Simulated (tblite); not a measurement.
# WF5 (SMILES [F][W]([F])([F])([F])[F]): IPEA1-xTB

What is the energy change on altering one bond length of WF5 at IPEA1-xTB? 

The results are computed with tblite 0.8.0.

6 further runs of the same task are left out: 3 that didn't finish, 3 set aside as unsound or not needed.

### Step 1. Starting point

The species is WF5 (6 atoms), meant as a doublet with charge 0. SMILES: `[F][W]([F])([F])([F])[F]`. The shape comes from GFN2-xTB, which is rough for such elements, and wasn't checked as a minimum.

Bond lengths: W1–F2 1.843 Å, W1–F3 1.841 Å, W1–F4 1.828 Å, W1–F5 1.900 Å, W1–F6 1.902 Å. Angles: F2–W1–F3 164.3°, F2–W1–F4 82.2°, F2–W1–F5 110.3°, F2–W1–F6 81.7°, F3–W1–F4 82.1°, F3–W1–F5 82.0°, F3–W1–F6 110.7°, F4–W1–F5 140.8°, F4–W1–F6 139.1°, F5–W1–F6 80.1°.

### Step 2. A single-point energy at IPEA1-xTB

input.xyz reads:

```xyz
6

W      0.096660     0.005360    -0.000050
F      0.331670    -0.258480     1.808950
F      0.363660     0.277860    -1.801350
F      1.924450    -0.004200     0.013070
F     -1.367790     1.175260    -0.311570
F     -1.348650    -1.195810     0.290950
```

calc.py reads:

```python
import json
import numpy as np
from tblite.interface import Calculator
from tblite.interface import symbols_to_numbers

symbols = list(map(str, np.loadtxt("input.xyz", skiprows=2, usecols=0, dtype=str, ndmin=1)))
numbers = np.array(symbols_to_numbers(symbols))
positions = np.loadtxt("input.xyz", skiprows=2, usecols=(1, 2, 3), ndmin=2) / 0.529177210903

calc = Calculator("IPEA1-xTB", numbers, positions, charge=0, uhf=1)
sp = calc.singlepoint()

print(f"E(total): {sp.get('energy') * 27.211386:.8f} eV")
eps = np.atleast_2d(sp.get("orbital-energies")) * 27.211386
occ = np.atleast_2d(sp.get("orbital-occupations"))
filled = occ.sum(axis=0) if eps.shape[0] == 1 else occ[0]
homo = np.nonzero(filled > 0.5)[0].max()
print(f"HOMO {eps[0, homo]:.4f} eV")
if homo + 1 < eps.shape[1]:
    print(f"LUMO {eps[0, homo + 1]:.4f} eV, gap {eps[0, homo + 1] - eps[0, homo]:.4f} eV")
mu = sp.get("dipole") * 2.541746
print(f"|mu|: {np.linalg.norm(mu):.4f} D, components " + " ".join(f"{c:.4f}" for c in mu))
q = sp.get("charges")
print("Charges:", " ".join(f"{s}{i + 1}={c:+.4f}" for i, (s, c) in enumerate(zip(symbols, q))))
out = {k: np.asarray(sp.get(k)).tolist() for k in ("energy", "gradient", "charges", "dipole", "orbital-energies", "orbital-occupations")}
out.update(symbols=symbols, positions=(positions * 0.529177210903).tolist())
json.dump(out, open("results.json", "w"))
```

Run with:

```bash
python calc.py
```

Output:

```text
------------------------------------------------------------
  cycle        total energy    energy error   density error
------------------------------------------------------------
      1     -27.57061857743  -2.7585611E+01   9.7381873E-01
      2     -27.66461360977  -9.3995032E-02   9.5334905E-01
      3     -29.36908973733  -1.7044761E+00   2.8481194E-01
      4     -29.37156245623  -2.4727189E-03   1.5616906E-01
      5     -29.42484013122  -5.3277675E-02   1.4216301E-02
      6     -29.42533129209  -4.9116087E-04   1.1333700E-03
      7     -29.42532908481   2.2072848E-06   1.4850008E-03
      8     -29.42533203659  -2.9517789E-06   3.7794775E-04
      9     -29.42533232989  -2.9330524E-07   2.0489856E-05
     10     -29.42533233083  -9.3454844E-10   3.5565835E-06
------------------------------------------------------------

 total:                                   0.003 sec
E(total): -800.70407623 eV
HOMO -11.0915 eV
LUMO -10.0590 eV, gap 1.0325 eV
|mu|: 1.1043 D, components 1.1024 0.0628 -0.0067
Charges: W1=+0.9598 F2=-0.1924 F3=-0.1919 F4=-0.1912 F5=-0.1925 F6=-0.1917
```

It took 0.1 s on 1 thread of Intel Xeon 6975P-C (Granite Rapids), shared host.

### Step 3. The distorted shape

molecule.xyz reads:

```xyz
6
start geometry
W      0.096660     0.005360    -0.000050
F      0.331670    -0.258480     1.808950
F      0.363660     0.277860    -1.801350
F      1.924450    -0.004200     0.013070
F     -2.539232     2.111085    -0.560761
F     -1.348650    -1.195810     0.290950
```

job.py reads:

```python
import json
import numpy as np
from tblite.interface import Calculator
from tblite.interface import symbols_to_numbers

symbols = list(map(str, np.loadtxt("molecule.xyz", skiprows=2, usecols=0, dtype=str, ndmin=1)))
numbers = np.array(symbols_to_numbers(symbols))
positions = np.loadtxt("molecule.xyz", skiprows=2, usecols=(1, 2, 3), ndmin=2) / 0.529177210903

calc = Calculator("IPEA1-xTB", numbers, positions, charge=0, uhf=1)
wfn = calc.singlepoint()

print(f"total energy: {wfn.get('energy') * 627.5095:.8f} kcal/mol")
eps = np.atleast_2d(wfn.get("orbital-energies")) * 27.211386
occ = np.atleast_2d(wfn.get("orbital-occupations"))
filled = occ.sum(axis=0) if eps.shape[0] == 1 else occ[0]
homo = np.nonzero(filled > 0.5)[0].max()
print(f"HOMO {eps[0, homo]:.4f} eV")
if homo + 1 < eps.shape[1]:
    print(f"LUMO {eps[0, homo + 1]:.4f} eV, gap {eps[0, homo + 1] - eps[0, homo]:.4f} eV")
mu = wfn.get("dipole") * 2.541746
print(f"Dipole moment: {np.linalg.norm(mu):.4f} D, components " + " ".join(f"{c:.4f}" for c in mu))
q = wfn.get("charges")
print("Charges:", " ".join(f"{s}{i + 1}={c:+.4f}" for i, (s, c) in enumerate(zip(symbols, q))))
out = {k: np.asarray(wfn.get(k)).tolist() for k in ("energy", "gradient", "charges", "dipole", "orbital-energies", "orbital-occupations")}
out.update(symbols=symbols, positions=(positions * 0.529177210903).tolist())
json.dump(out, open("results.json", "w"))
```

Run with:

```bash
python job.py
```

Output:

```text
------------------------------------------------------------
  cycle        total energy    energy error   density error
------------------------------------------------------------
      1     -27.30809332619  -2.7320922E+01   9.8194130E-01
      2     -25.37948159146   1.9286117E+00   1.2657937E+00
      3     -29.10202862575  -3.7225470E+00   3.5562668E-01
      4     -29.20936282161  -1.0733420E-01   1.8015300E-01
      5     -15.96876790348   1.3240595E+01   1.4213701E+00
      6     -28.17029901428  -1.2201531E+01   5.0128761E-01
      7     -29.23313624389  -1.0628372E+00   9.1497459E-02
      8     -29.24013952719  -7.0032833E-03   7.3351274E-02
      9     -29.24655795795  -6.4184308E-03   5.1940072E-02
     10     -29.25062673581  -4.0687779E-03   3.3959757E-02
     11     -29.25178163933  -1.1549035E-03   2.6920245E-02
     12     -29.25215869784  -3.7705851E-04   2.4122652E-02
     13     -29.25356661703  -1.4079192E-03   6.9011043E-03
     14     -29.25369278328  -1.2616625E-04   2.7457005E-03
     15     -29.25371588755  -2.3104278E-05   4.9887560E-04
     16     -29.25371661460  -7.2704779E-07   1.7911122E-04
     17     -29.25371665150  -3.6894164E-08   1.2088092E-04
     18     -29.25371669545  -4.3957670E-08   2.9512191E-06
------------------------------------------------------------

 total:                                   0.005 sec
total energy: -18356.98513671 kcal/mol
HOMO -12.5446 eV
LUMO -11.8545 eV, gap 0.6901 eV
Dipole moment: 5.7583 D, components 4.7294 -3.2465 0.5007
Charges: W1=+0.9813 F2=-0.1489 F3=-0.1304 F4=-0.1478 F5=-0.4143 F6=-0.1400
```

Wall time 0.1 s (1 thread of Intel Xeon 6975P-C (Granite Rapids), shared host).

### Step 4. Summary of results

At IPEA1-xTB:

```
                                                         quantity         value
                                        first shape: total energy  -29.42533 Eh
                                       first shape: dipole moment        1.10 D
               first shape: HOMO energy (as the program lists it)     -11.09 eV
               first shape: LUMO energy (as the program lists it)     -10.06 eV
                            first shape: largest force on an atom    1.428 eV/Å
                                    distorted shape: total energy  -29.25372 Eh
                                   distorted shape: dipole moment        5.76 D
           distorted shape: HOMO energy (as the program lists it)     -12.54 eV
           distorted shape: LUMO energy (as the program lists it)     -11.85 eV
                        distorted shape: largest force on an atom    2.714 eV/Å
energy change with the W1–F5 bond stretched from 1.900 to 3.420 Å      4.670 eV
```

**Reading.** With the W1–F5 bond stretched from 1.900 to 3.420 Å the energy rises by 4.67 eV (108 kcal/mol). The first shape isn't relaxed at this level, so the change isn't measured from a minimum. The largest force (first shape) is 1.43 eV/Å: the shape isn't a stationary point for this species at this level. Mulliken charges (first shape) run from -0.19 on F5 to +0.96 on W1.
